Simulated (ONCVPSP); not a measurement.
# How the qcut of the p channel shapes an ONCV potential for Pa, part 3 of 3

One potential is built and tested. Then the qcut of the p channel is changed, to learn what it costs or gains.

ONCVPSP 4.0.1; first potential LDA (Perdew-Wang 92), fully relativistic. Step numbers count through all parts.

### 7 Now with qcut of the p channel (1/bohr) = 6.1

Input file Pa.dat:

```
# ATOM AND REFERENCE CONFIGURATION
# atsym  z   nc   nv     iexc    psfile
  Pa 91.00   13    4  -001012      upf
#
#   n    l    f
    1    0    2.00
    2    0    2.00
    2    1    6.00
    3    0    2.00
    3    1    6.00
    3    2   10.00
    4    0    2.00
    4    1    6.00
    4    2   10.00
    4    3   14.00
    5    0    2.00
    5    1    6.00
    5    2   10.00
    5    3    2.00
    6    0    2.00
    6    1    6.00
    6    2    1.00
#
# PSEUDOPOTENTIAL AND OPTIMIZATION
# lmax
    3
#
#   l,   rc,      ep,       ncon, nbas, qcut
    0    1.80    0.00    4    7    4.00
    1    3.10    0.00    5    8    6.10
    2    2.70    0.00    3    6    3.70
    3    2.15    0.00    4    9    9.10
#
# LOCAL POTENTIAL
# lloc, lpopt,  rc(5),   dvloc0
    4    5    1.30    1.00
#
# VANDERBILT-KLEINMAN-BYLANDER PROJECTORs
# l, nproj, debl
    0    1    3.50
    1    3    2.80
    2    2    0.70
    3    2    1.70
#
# MODEL CORE CHARGE
# icmod, fcfact, rcfact
    3    4.50    1.60
#
# LOG DERIVATIVE ANALYSIS
# epsh1, epsh2, depsh
   -4.00    5.00    0.02
#
# OUTPUT GRID
# rlmax, drl
    6.00    0.01
#
# TEST CONFIGURATIONS
# ncnf
    4
# nvcnf
#   n    l    f
    5
    5    3    2.00
    6    0    2.00
    6    1    6.00
    6    2    1.00
    7    0    2.00
#
    5
    5    3    2.00
    6    0    2.00
    6    1    6.00
    6    2    1.00
    7    0    1.00
#
    4
    5    3    2.00
    6    0    2.00
    6    1    6.00
    6    2    0.00
#
    6
    5    3    2.00
    6    0    2.00
    6    1    6.00
    6    2    1.00
    7    0    1.00
    7    1    1.00
#
```

The run is started by

```console
$ oncvpspr.x < Pa.dat > Pa.out
```

Output in Pa.out (without the consistency checks and plot data):

```text
ONCVPSP  (Optimized Norm-Conservinng Vanderbilt PSeudopotential)
relativistic version 4.0.1

[... all-electron levels as in step 2 ...]

Begin loop to  construct optimized pseudo wave functions
and semi-local pseudopoentials for all angular momenta

Calculating optimized projector #   1

 for l=   0

    Fraction of norm inside rc  0.750203
    Optimizing pswf for qcut=   4.00 a_B^-1,  ecut=   8.00 Ha
    Residual kinetic energy error=  1.64D-02 Ha

    Energy error per electron        Cutoff
         Ha          eV             Ha
         0.01000     0.27211        9.70
         0.00100     0.02721       33.21
         0.00010     0.00272       40.06
         0.00001     0.00027       56.84

WARNING wellstate: moderately localized bound state found for n= 7 l=  1
WARNING scattering state with energy  0.05000000
WARNING will be used for the first projector

   Wellstate for l =  1  n =  8 kap= -2
     eigenvalue =   0.0500
     asymptotic potential =   0.5500
     half-point radius =  7.7422

   Wellstate for l =  1  n = 10 kap= -2
     eigenvalue =   2.8500
     asymptotic potential =   3.3500
     half-point radius =  5.1399

Calculating optimized projector #   1

 for l=   1

    Fraction of norm inside rc  0.952049
    Optimizing pswf for qcut=   6.10 a_B^-1,  ecut=  18.61 Ha
    Residual kinetic energy error=  5.45D-09 Ha

    Energy error per electron        Cutoff
         Ha          eV             Ha
         0.01000     0.27211        6.60
         0.00100     0.02721       10.16
         0.00010     0.00272       12.62
         0.00001     0.00027       14.37

Calculating optimized projector #   2

 for l=   1

    Fraction of norm inside rc  0.128442
    Optimizing pswf for qcut=   6.10 a_B^-1,  ecut=  18.61 Ha
    Residual kinetic energy error=  3.52D-09 Ha

    Energy error per electron        Cutoff
         Ha          eV             Ha
         0.01000     0.27211        3.10
         0.00100     0.02721        8.81
         0.00010     0.00272       11.59
         0.00001     0.00027       13.67

Calculating optimized projector #   3

 for l=   1

    Fraction of norm inside rc  0.119160
    Optimizing pswf for qcut=   6.10 a_B^-1,  ecut=  18.61 Ha
    Residual kinetic energy error=  1.54D-05 Ha

    Energy error per electron        Cutoff
         Ha          eV             Ha
         0.01000     0.27211       10.36
         0.00100     0.02721       13.91
         0.00010     0.00272       16.41
         0.00001     0.00027       24.49

   Wellstate for l =  1  n =  8 kap=  1
     eigenvalue =   1.2715

   Wellstate for l =  1  n = 10 kap=  1
     eigenvalue =   2.8063

Calculating optimized projector #   1

 for l=   1

    Fraction of norm inside rc  0.982130
    Optimizing pswf for qcut=   6.10 a_B^-1,  ecut=  18.61 Ha
    Residual kinetic energy error=  3.68D-09 Ha

    Energy error per electron        Cutoff
         Ha          eV             Ha
         0.01000     0.27211        4.04
         0.00100     0.02721        8.49
         0.00010     0.00272       11.73
         0.00001     0.00027       13.86

Calculating optimized projector #   2

 for l=   1

    Fraction of norm inside rc  0.160189
    Optimizing pswf for qcut=   6.10 a_B^-1,  ecut=  18.61 Ha
    Residual kinetic energy error=  2.60D-09 Ha

    Energy error per electron        Cutoff
         Ha          eV             Ha
         0.01000     0.27211        3.63
         0.00100     0.02721        5.76
         0.00010     0.00272       10.90
         0.00001     0.00027       13.37

Calculating optimized projector #   3

 for l=   1

    Fraction of norm inside rc  0.142095
    Optimizing pswf for qcut=   6.10 a_B^-1,  ecut=  18.61 Ha
    Residual kinetic energy error=  6.44D-06 Ha

    Energy error per electron        Cutoff
         Ha          eV             Ha
         0.01000     0.27211        8.52
         0.00100     0.02721       13.46
         0.00010     0.00272       15.94
         0.00001     0.00027       18.00

   Wellstate for l =  2  n =  7 kap= -3
     eigenvalue =   0.1877
     asymptotic potential =   0.6877
     half-point radius =  4.6184

Calculating optimized projector #   1

 for l=   2

    Fraction of norm inside rc  0.496752
    Optimizing pswf for qcut=   3.70 a_B^-1,  ecut=   6.85 Ha
    Residual kinetic energy error=  6.71D-06 Ha

    Energy error per electron        Cutoff
         Ha          eV             Ha
         0.01000     0.27211        3.22
         0.00100     0.02721        4.36
         0.00010     0.00272        5.27
         0.00001     0.00027        6.66

Calculating optimized projector #   2

 for l=   2

    Fraction of norm inside rc  0.216374
    Optimizing pswf for qcut=   3.70 a_B^-1,  ecut=   6.85 Ha
    Residual kinetic energy error=  2.05D-05 Ha

    Energy error per electron        Cutoff
         Ha          eV             Ha
         0.01000     0.27211        3.54
         0.00100     0.02721        4.65
         0.00010     0.00272        5.69
         0.00001     0.00027       10.14

   Wellstate for l =  2  n =  7 kap=  2
     eigenvalue =   0.1640

Calculating optimized projector #   1

 for l=   2

    Fraction of norm inside rc  0.538700
    Optimizing pswf for qcut=   3.70 a_B^-1,  ecut=   6.85 Ha
    Residual kinetic energy error=  5.85D-06 Ha

    Energy error per electron        Cutoff
         Ha          eV             Ha
         0.01000     0.27211        3.48
         0.00100     0.02721        4.71
         0.00010     0.00272        5.70
         0.00001     0.00027        7.15

Calculating optimized projector #   2

 for l=   2

    Fraction of norm inside rc  0.213366
    Optimizing pswf for qcut=   3.70 a_B^-1,  ecut=   6.85 Ha
    Residual kinetic energy error=  2.70D-05 Ha

    Energy error per electron        Cutoff
         Ha          eV             Ha
         0.01000     0.27211        3.80
         0.00100     0.02721        5.01
         0.00010     0.00272        6.24
         0.00001     0.00027        9.71

   Wellstate for l =  3  n =  7 kap= -4
     eigenvalue =   1.1539
     asymptotic potential =   1.6539
     half-point radius =  4.2846

Calculating optimized projector #   1

 for l=   3

    Fraction of norm inside rc  0.817094
    Optimizing pswf for qcut=   9.10 a_B^-1,  ecut=  41.39 Ha
    Residual kinetic energy error=  3.15D-08 Ha

    Energy error per electron        Cutoff
         Ha          eV             Ha
         0.01000     0.27211       24.03
         0.00100     0.02721       28.77
         0.00010     0.00272       32.47
         0.00001     0.00027       35.65

Calculating optimized projector #   2

 for l=   3

    Fraction of norm inside rc  0.122229
    Optimizing pswf for qcut=   9.10 a_B^-1,  ecut=  41.39 Ha
    Residual kinetic energy error=  2.17D-07 Ha

    Energy error per electron        Cutoff
         Ha          eV             Ha
         0.01000     0.27211       23.90
         0.00100     0.02721       29.37
         0.00010     0.00272       33.52
         0.00001     0.00027       36.95

   Wellstate for l =  3  n =  7 kap=  3
     eigenvalue =   1.1272

Calculating optimized projector #   1

 for l=   3

[... 252 lines left out ...]

ea(ii),et,emin,emax -5.460309E-01 -6.006340E-01 -6.006340E-01 -6.006340E-01
run_config_r: WARNING for fully non-local PS atom,
 WARNING no output for configuration 3

Test configuration 3

   n   l kap    f        eae           eps        diff
   1   0  -1  2.0000-4142.84796981
   2   0  -1  2.0000 -771.19370304
   2   1  -2  4.0000 -610.25937694
   2   1   1  2.0000 -743.43323488
   3   0  -1  2.0000 -194.50209214
   3   1  -2  4.0000 -151.30467788
   3   1   1  2.0000 -181.89561032
   3   2  -3  6.0000 -125.00913283
   3   2   2  4.0000 -131.25288223
   4   0  -1  2.0000  -49.75456625
   4   1  -2  4.0000  -36.16292688
   4   1   1  2.0000  -44.10246543
   4   2  -3  6.0000  -25.66988691
   4   2   2  4.0000  -27.13388294
   4   3  -4  8.0000  -13.42483287
   4   3   3  6.0000  -13.80227476
   5   0  -1  2.0000  -11.60085945
   5   1  -2  4.0000   -7.56502236
   5   1   1  2.0000   -9.42502447
   5   2  -3  6.0000   -4.11515006
   5   2   2  4.0000   -4.38882654
   5   3  -4  1.1429   -0.88199686   -0.88192032    7.65E-05
   5   3   3  0.8571   -0.90977536   -0.90960712    1.68E-04
   6   0  -1  2.0000   -2.49484974   -2.49496017   -1.10E-04
   6   1  -2  4.0000   -1.55231127   -1.55355652   -1.25E-03
   6   1   1  2.0000   -1.86619960   -1.86668189   -4.82E-04
   6   2  -3  0.0000   -0.79862678   -0.79862678    0.00E+00
   6   2   2  0.0000   -0.82750907   -0.82750907    0.00E+00

    Total energies and differences
      AE_ref= -2.72875239E+04  AE_tst= -2.72868602E+04  dif=  6.64E-01
      PS_ref= -4.31763266E+01  PS_tst= -4.25120703E+01  dif=  6.64E-01
      PSP excitation error= -6.01E-04

Test configuration 4

psatom_r: WARNING lschvkbb convergence error n,l,kap,iter=   2   0  -1

ea(ii),et,emin,emax -5.460309E-01 -6.006340E-01 -6.006340E-01 -6.006340E-01

psatom_r: WARNING lschvkbb convergence error n,l,kap,iter=   2   0  -1

ea(ii),et,emin,emax -5.460309E-01 -6.006340E-01 -6.006340E-01 -6.006340E-01

psatom_r: WARNING lschvkbb convergence error n,l,kap,iter=   2   0  -1

ea(ii),et,emin,emax -5.460309E-01 -6.006340E-01 -6.006340E-01 -6.006340E-01

psatom_r: WARNING lschvkbb convergence error n,l,kap,iter=   2   0  -1

ea(ii),et,emin,emax -5.460309E-01 -6.006340E-01 -6.006340E-01 -6.006340E-01

psatom_r: WARNING lschvkbb convergence error n,l,kap,iter=   2   0  -1

ea(ii),et,emin,emax -5.460309E-01 -6.006340E-01 -6.006340E-01 -6.006340E-01

psatom_r: WARNING lschvkbb convergence error n,l,kap,iter=   2   0  -1

ea(ii),et,emin,emax -5.460309E-01 -6.006340E-01 -6.006340E-01 -6.006340E-01

psatom_r: WARNING lschvkbb convergence error n,l,kap,iter=   2   0  -1

ea(ii),et,emin,emax -5.460309E-01 -6.006340E-01 -6.006340E-01 -6.006340E-01

psatom_r: WARNING lschvkbb convergence error n,l,kap,iter=   2   0  -1

	
ea(ii),et,emin,emax -5.460309E-01 -6.006340E-01 -6.006340E-01 -6.006340E-01

psatom_r: WARNING lschvkbb convergence error n,l,kap,iter=   2   0  -1

ea(ii),et,emin,emax -5.460309E-01 -6.006340E-01 -6.006340E-01 -6.006340E-01

psatom_r: WARNING lschvkbb convergence error n,l,kap,iter=   2   0  -1

ea(ii),et,emin,emax -5.460309E-01 -6.006340E-01 -6.006340E-01 -6.006340E-01

psatom_r: WARNING lschvkbb convergence error n,l,kap,iter=   2   0  -1

ea(ii),et,emin,emax -5.460309E-01 -6.006340E-01 -6.006340E-01 -6.006340E-01

psatom_r: WARNING lschvkbb convergence error n,l,kap,iter=   2   0  -1

ea(ii),et,emin,emax -5.460309E-01 -6.006340E-01 -6.006340E-01 -6.006340E-01

psatom_r: WARNING lschvkbb convergence error n,l,kap,iter=   2   0  -1

ea(ii),et,emin,emax -5.460309E-01 -6.006340E-01 -6.006340E-01 -6.006340E-01

psatom_r: WARNING lschvkbb convergence error n,l,kap,iter=   2   0  -1

ea(ii),et,emin,emax -5.460309E-01 -6.006340E-01 -6.006340E-01 -6.006340E-01

psatom_r: WARNING lschvkbb convergence error n,l,kap,iter=   2   0  -1

ea(ii),et,emin,emax -5.460309E-01 -6.006340E-01 -6.006340E-01 -6.006340E-01

psatom_r: WARNING lschvkbb convergence error n,l,kap,iter=   2   0  -1

ea(ii),et,emin,emax -5.460309E-01 -6.006340E-01 -6.006340E-01 -6.006340E-01

psatom_r: WARNING lschvkbb convergence error n,l,kap,iter=   2   0  -1

ea(ii),et,emin,emax -5.460309E-01 -6.006340E-01 -6.006340E-01 -6.006340E-01

psatom_r: WARNING lschvkbb convergence error n,l,kap,iter=   2   0  -1

ea(ii),et,emin,emax -5.460309E-01 -6.006340E-01 -6.006340E-01 -6.006340E-01

psatom_r: WARNING lschvkbb convergence error n,l,kap,iter=   2   0  -1

ea(ii),et,emin,emax -5.460309E-01 -6.006340E-01 -6.006340E-01 -6.006340E-01

psatom_r: WARNING lschvkbb convergence error n,l,kap,iter=   2   0  -1

ea(ii),et,emin,emax -5.460309E-01 -6.006340E-01 -6.006340E-01 -6.006340E-01

psatom_r: WARNING lschvkbb convergence error n,l,kap,iter=   2   0  -1

ea(ii),et,emin,emax -5.460309E-01 -6.006340E-01 -6.006340E-01 -6.006340E-01

psatom_r: WARNING lschvkbb convergence error n,l,kap,iter=   2   0  -1

ea(ii),et,emin,emax -5.460309E-01 -6.006340E-01 -6.006340E-01 -6.006340E-01

psatom_r: WARNING lschvkbb convergence error n,l,kap,iter=   2   0  -1

ea(ii),et,emin,emax -5.460309E-01 -6.006340E-01 -6.006340E-01 -6.006340E-01

psatom_r: WARNING lschvkbb convergence error n,l,kap,iter=   2   0  -1

ea(ii),et,emin,emax -5.460309E-01 -6.006340E-01 -6.006340E-01 -6.006340E-01

psatom_r: WARNING lschvkbb convergence error n,l,kap,iter=   2   0  -1

ea(ii),et,emin,emax -5.460309E-01 -6.006340E-01 -6.006340E-01 -6.006340E-01

psatom_r: WARNING lschvkbb convergence error n,l,kap,iter=   2   0  -1

ea(ii),et,emin,emax -5.460309E-01 -6.006340E-01 -6.006340E-01 -6.006340E-01

psatom_r: WARNING lschvkbb convergence error n,l,kap,iter=   2   0  -1

ea(ii),et,emin,emax -5.460309E-01 -6.006340E-01 -6.006340E-01 -6.006340E-01

psatom_r: WARNING lschvkbb convergence error n,l,kap,iter=   2   0  -1

ea(ii),et,emin,emax -5.460309E-01 -6.006340E-01 -6.006340E-01 -6.006340E-01

psatom_r: WARNING lschvkbb convergence error n,l,kap,iter=   2   0  -1

ea(ii),et,emin,emax -5.460309E-01 -6.006340E-01 -6.006340E-01 -6.006340E-01

psatom_r: WARNING lschvkbb convergence error n,l,kap,iter=   2   0  -1

ea(ii),et,emin,emax -5.460309E-01 -6.006340E-01 -6.006340E-01 -6.006340E-01

psatom_r: WARNING lschvkbb convergence error n,l,kap,iter=   2   0  -1

 
ea(ii),et,emin,emax -5.460309E-01 -6.006340E-01 -6.006340E-01 -6.006340E-01

psatom_r: WARNING lschvkbb convergence error n,l,kap,iter=   2   0  -1

!
ea(ii),et,emin,emax -5.460309E-01 -6.006340E-01 -6.006340E-01 -6.006340E-01

psatom_r: WARNING lschvkbb convergence error n,l,kap,iter=   2   0  -1

"
ea(ii),et,emin,emax -5.460309E-01 -5.839508E-01 -5.839508E-01 -5.839508E-01

psatom_r: WARNING lschvkbb convergence error n,l,kap,iter=   2   0  -1

#
ea(ii),et,emin,emax -5.460309E-01 -5.588937E-01 -5.588937E-01 -5.588937E-01

psatom_r: WARNING lschvkbb convergence error n,l,kap,iter=   2   0  -1

$
ea(ii),et,emin,emax -5.460309E-01 -5.340041E-01 -5.340041E-01 -5.340041E-01

psatom_r: WARNING lschvkbb convergence error n,l,kap,iter=   2   0  -1

%
ea(ii),et,emin,emax -5.460309E-01 -5.092911E-01 -5.092911E-01 -5.092911E-01

psatom_r: WARNING lschvkbb convergence error n,l,kap,iter=   2   0  -1

&
ea(ii),et,emin,emax -5.460309E-01 -4.914278E-01 -4.914278E-01 -4.914278E-01

psatom_r: WARNING lschvkbb convergence error n,l,kap,iter=   2   0  -1

'
ea(ii),et,emin,emax -5.460309E-01 -4.914278E-01 -4.914278E-01 -4.914278E-01

psatom_r: WARNING lschvkbb convergence error n,l,kap,iter=   2   0  -1

(
ea(ii),et,emin,emax -5.460309E-01 -4.914278E-01 -4.914278E-01 -4.914278E-01

psatom_r: WARNING lschvkbb convergence error n,l,kap,iter=   4   3  -4

)
ea(ii),et,emin,emax -8.801187E-02 -7.921068E-02 -7.921068E-02 -7.921068E-02

psatom_r: WARNING lschvkbb convergence error n,l,kap,iter=   2   0  -1

)
ea(ii),et,emin,emax -5.460309E-01 -4.914278E-01 -4.914278E-01 -4.914278E-01

psatom_r: WARNING lschvkbb convergence error n,l,kap,iter=   4   3  -4

*
ea(ii),et,emin,emax -8.801187E-02 -7.921068E-02 -7.921068E-02 -7.921068E-02

psatom_r: WARNING lschvkbb convergence error n,l,kap,iter=   1   0  -1

*
ea(ii),et,emin,emax -1.659584E+00 -1.493625E+00 -1.493625E+00 -1.493625E+00

psatom_r: WARNING lschvkbb convergence error n,l,kap,iter=   2   1  -2

*
ea(ii),et,emin,emax -8.036378E-01 -7.232740E-01 -7.232740E-01 -7.232740E-01

psatom_r: WARNING lschvkbb convergence error n,l,kap,iter=   3   2  -3

*
ea(ii),et,emin,emax -1.739150E-01 -1.565235E-01 -1.565235E-01 -1.565235E-01

psatom_r: WARNING lschvkbb convergence error n,l,kap,iter=   2   0  -1

*
ea(ii),et,emin,emax -5.460309E-01 -4.914278E-01 -4.914278E-01 -4.914278E-01

psatom_r: WARNING lschvkbb convergence error n,l,kap,iter=   3   1  -2

*
ea(ii),et,emin,emax -1.180296E-01 -1.062267E-01 -1.062267E-01 -1.062267E-01
run_config_r: WARNING for fully non-local PS atom,
 WARNING no output for configuration 5
```

Wall time 7.8 s (1 thread, shared host).

The projector energies used in the p channel were -1.222, 0.050, 2.850 Ha (j = l + 1/2); the program set a typed value aside.

3 tests gave no usable energy difference (5f2 6s2 6p6 6d1 7s2; 5f2 6s2 6p6 6d1 7s1; 5f2 6s2 6p6 6d1 7s1 7p1).

The tests as a table, with energies relative to 5f2 6s2 6p6 6d1.

```csv
valence configuration,charge,ΔE all-electron (eV),error AE − PS (meV)
5f2 6s2 6p6 6d0,+3,18.059,-16
```

Compared with the first run, the loose cutoff stays at 33 Ha, the largest error in the tests that it solved is -16 meV (5f2 6s2 6p6 6d0) and a bound ghost remains (s).

### 8 Comparison

This closing draws on all 3 parts.

Cutoffs, loose and tight: the cutoffs (Ha) at which the residual kinetic energy of the hardest occupied pseudo-wave falls to 1 and 0.1 mHa per electron; empty and scattering waves don't count. The number of plane waves in a given cell goes as the cutoff to the power 3/2; it is given for the loose cutoff, relative to the first potential. Test errors are all-electron less pseudo. The phase difference is the largest within 0.5 Ha of zero, over the channels with partial waves.

| qcut of the p channel (1/bohr) | outcome | cutoff, loose | cutoff, tight | plane waves, relative | bound ghosts | largest test error (meV) | phase difference near zero (rad) | swept channel's first wave, loose cutoff |
| --- | --- | --- | --- | --- | --- | --- | --- | --- |
| 3.7 (first) | generated | 33 Ha | 40 Ha | 1.00 | s | -16 (3 tests unsolved) | 0.032 | 5.4 Ha |
| 4.1 | generated | 33 Ha | 40 Ha | 1.00 | s | -16 (3 tests unsolved) | 0.032 | 5.6 Ha |
| 6.1 | generated | 33 Ha | 40 Ha | 1.00 | s | -16 (3 tests unsolved) | 0.032 | 10 Ha |

What this shows: The loose cutoff is 33 Ha at 3.7, 33 Ha at 4.1 and 33 Ha at 6.1. The cutoff of the swept channel's first wave is 5.4 Ha at 3.7, 5.6 Ha at 4.1 and 10 Ha at 6.1. Every potential shown has a bound ghost; this setting does not remove it.

The first potential by itself. It has a bound ghost (s), a state that the atom doesn't have, and that rules the file out. By total energies transferability is good where solved: the largest error is 16 meV on 18.1 eV, for 5f2 6s2 6p6 6d0. Atomic tests can pass in spite of a ghost, since they solve only for the levels asked. Of the tests 3 gave no usable energy difference, which is a warning in itself.
